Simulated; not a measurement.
# C2H4AlCl (SMILES C=[CH][AlH][Cl]): PBE-QIDH/def2-SVP

What is the electronic atomisation energy of C2H4AlCl at PBE-QIDH/def2-SVP? 

The results are computed with an electronic-structure code.

55 further runs of the same task are left out: 55 set aside as unsound or not needed. Runs told in other sessions of the task aren't counted.

**1. The system as given**

The species is C2H4AlCl (8 atoms), meant as a singlet with charge 0. As SMILES, `C=[CH][AlH][Cl]`. Geometry: relaxed at PBE0-D4/def2-TZVP. This is one conformer, not always the lowest.

Bond lengths: C1–C2 1.335 Å, C2–Al3 1.929 Å, Al3–Cl4 2.104 Å, C1–H5 1.088 Å, C1–H6 1.088 Å, C2–H7 1.090 Å, Al3–H8 1.576 Å. Angles: C1–C2–Al3 121.5°, C2–Al3–Cl4 116.6°, C1–C2–H7 117.1°, Al3–C2–H7 121.4°, C2–C1–H5 121.8°, C2–C1–H6 122.6°, C2–Al3–H8 125.7°, Cl4–Al3–H8 117.6°, H5–C1–H6 115.6°.

**2. The energy at PBE-QIDH/def2-SVP**

File run.yaml:

```yaml
crystal:
  periodic: [false, false, false]
  atoms:
    - symbol: C
      position_ang: [-0.360500, 1.303800, -0.310600]
    - symbol: C
      position_ang: [0.455600, 0.478900, 0.350300]
    - symbol: Al
      position_ang: [0.279600, -1.437300, 0.212700]
    - symbol: Cl
      position_ang: [-1.264200, -2.156100, -1.022900]
    - symbol: H
      position_ang: [-1.156200, 0.930300, -0.951000]
    - symbol: H
      position_ang: [-0.276800, 2.387000, -0.246600]
    - symbol: H
      position_ang: [1.226800, 0.936000, 0.970800]
    - symbol: H
      position_ang: [1.187800, -2.499800, 0.941600]
basis:
  gaussian:
    orbitals: def2-SVP
hamiltonian:
  xc: {name: PBE-QIDH}
correlation:
  frozen_orbitals: {Al: 5, C: 1, Cl: 5, H: 0}
accuracy: high
output:
  orbitals: {seedname: orbitals}
```

The run is started by

```sh
dft run run.yaml --threads 1 --pin off --max-ram 3480MiB --events-out events.jsonl --progress --plain --runs-dir runs
```

The log of the run:

```text
Warning: RAYON_NUM_THREADS=1 ignored (pool sized by the plan → 1); use --threads N
Functional definition: PBE-QIDH
  name "PBE-QIDH"
  parameter a = 3^(-1/3)
  parameter c = 1/3
  exchange = (1 - a)*pbe_x + a*exact_x
  correlation = (1 - c)*pbe_c + c*(mp2_os + mp2_ss)
1846 factors; integrals over basis functions are off by at most 6.7e-9 eV
mean field evaluation 1: about -21229.3279 eV, gradient 2.8e1 eV
mean field evaluation 2: about -21229.3303 eV, gradient 2.8e1 eV
mean field evaluation 4: about -21231.4873 eV, gradient 1.6e0 eV
mean field evaluation 8: about -21231.4966 eV, gradient 4.2e-2 eV
mean field evaluation 16: about -21231.4966 eV, gradient 4.7e-6 eV
mean field -21231.49661273 eV, -780.2431092927 hartree, gradient 4.2e-8 eV, S^2 0.000000; 0 other end points of the search recorded, 0 dependent functions left out
12 core orbitals not correlated: weight in the atoms' cores, before any rotation towards them, 1.000 or more for the frozen orbitals, at most 0.000 for the correlated occupied ones
reference -21231.49661378 eV, -780.2431093310 hartree; 11, 11 occupied and 61, 61 virtual orbitals, 1846 factors
second order -14.09865642 eV of doubles, -0.00000000 eV of singles
Total energy: -21236.19616592 eV, -780.4158146867 hartree
```

Run time: 15 s. Hardware: 1 thread of Arm Neoverse N1, shared host; peak memory 0.27 GiB.

**3. The Al atom, same level**

File job.yaml:

```yaml
crystal:
  periodic: [false, false, false]
  atoms:
    - symbol: Al
      position_ang: [0.000000, 0.000000, 0.000000]
basis:
  gaussian:
    orbitals: def2-SVP
magnetization:
  spin_polarized: true
  initial_magnetization: 1
hamiltonian:
  xc: {name: PBE-QIDH}
correlation:
  frozen_orbitals: {Al: 5}
accuracy: high
```

The run is started by

```sh
dft run job.yaml --threads 1 --pin off --max-ram 3480MiB --events-out events.jsonl --progress --plain --runs-dir runs
```

The log of the run (excerpt; [...] marks lines left out):

```text
Warning: RAYON_NUM_THREADS=1 ignored (pool sized by the plan → 1); use --threads N
[... 2 set-up lines as earlier in the session ...]
[...]
142 factors; integrals over basis functions are off by at most 1.6e-9 eV
[...]
mean field -6586.71346623 eV, -242.0572552492 hartree, gradient 8.0e-8 eV, S^2 0.755414; 0 other end points of the search recorded, 0 dependent functions left out
5 core orbitals not correlated: weight in the atoms' cores, before any rotation towards them, 1.000 or more for the frozen orbitals, at most 0.000 for the correlated occupied ones
reference -6586.71346680 eV, -242.0572552700 hartree; 2, 1 occupied and 11, 12 virtual orbitals, 142 factors
second order -0.94307878 eV of doubles, -0.00000000 eV of singles
Total energy: -6587.02782639 eV, -242.0688077719 hartree
```

Run time: 1.1 s. Hardware: 1 thread of Arm Neoverse N1, shared host; peak memory 0.092 GiB.

**4. The C atom at the same level**

File job.yaml:

```yaml
basis:
  gaussian: {orbitals: def2-SVP}
crystal:
  periodic: [false, false, false]
  atoms:
    - {symbol: C, position_ang: [0.000000, 0.000000, 0.000000]}
magnetization: {spin_polarized: true, initial_magnetization: 2}
hamiltonian: {xc: {name: PBE-QIDH}}
correlation: {frozen_orbitals: {C: 1}}
accuracy: high
```

Run the same way, it converges to -37.74856 Eh (log not shown).

**5. The Cl atom, same level**

File input.yaml:

```yaml
crystal:
  periodic: [false, false, false]
  atoms:
    - {symbol: Cl, position_ang: [0.000000, 0.000000, 0.000000]}
basis:
  gaussian:
    orbitals: def2-SVP
magnetization:
  spin_polarized: true
  initial_magnetization: 1
hamiltonian:
  xc: {name: PBE-QIDH}
correlation:
  frozen_orbitals: {Cl: 5}
accuracy: high
```

Run the same way, it converges to -459.73865 Eh (log not shown).

**6. The H atom, same level**

File molecule.yaml:

```yaml
crystal:
  periodic: [false, false, false]
  atoms:
    - {symbol: H, position_ang: [0.000000, 0.000000, 0.000000]}
basis:
  gaussian:
    orbitals: def2-SVP
accuracy: high
hamiltonian:
  xc: {name: PBE-QIDH}
magnetization:
  spin_polarized: true
  initial_magnetization: 1
correlation:
  frozen_orbitals: {H: 0}
```

The run is started by

```sh
dft run molecule.yaml --threads 1 --pin off --max-ram 3480MiB --events-out events.jsonl --progress --plain --runs-dir runs
```

The log of the run (excerpt; [...] marks lines left out):

```text
Warning: RAYON_NUM_THREADS=1 ignored (pool sized by the plan → 1); use --threads N
[... 6 set-up lines as earlier in the session ...]
15 factors; integrals over basis functions are off by at most 8.9e-10 eV
mean field evaluation 1: about -13.6204 eV, gradient 1.2e0 eV
mean field evaluation 2: about -13.6204 eV, gradient 1.2e0 eV
mean field evaluation 4: about -13.6395 eV, gradient 2.9e-4 eV
mean field evaluation 8: about -13.6394 eV, gradient 2.1e-9 eV
mean field -13.63944455 eV, -0.5012403420 hartree, gradient 3.2e-9 eV, S^2 0.750000; 0 other end points of the search recorded, 0 dependent functions left out
reference -13.63944510 eV, -0.5012403623 hartree; 1, 0 occupied and 4, 5 virtual orbitals, 15 factors
second order 0.00000000 eV of doubles, -0.00000000 eV of singles
Total energy: -13.63944510 eV, -0.5012403623 hartree
```

It took 0.18 s on 1 thread of Arm Neoverse N1, shared host.

**7. Outcome**

At PBE-QIDH/def2-SVP, 12 core orbitals frozen:

| quantity | value |
| --- | --- |
| molecule: total energy | -780.41581 Eh |
| molecule: HOMO energy (SCF part's orbitals) | -9.92 eV |
| molecule: LUMO energy (SCF part's orbitals) | 0.08 eV |
| molecule: HOMO–LUMO gap (SCF part's orbitals) | 9.99 eV |
| Al atom: total energy | -242.06881 Eh |
| Al atom: ⟨S²⟩ | 0.755 |
| C atom: total energy | -37.74856 Eh |
| C atom: ⟨S²⟩ | 2.004 |
| Cl atom: total energy | -459.73865 Eh |
| Cl atom: ⟨S²⟩ | 0.754 |
| H atom: total energy | -0.50124 Eh |
| H atom: ⟨S²⟩ | 0.750 |
| electronic atomisation energy | 30.103 eV |

What this shows: Taking the molecule apart into free atoms costs 30.10 eV (694 kcal/mol), before zero-point energy and without spin-orbit coupling.
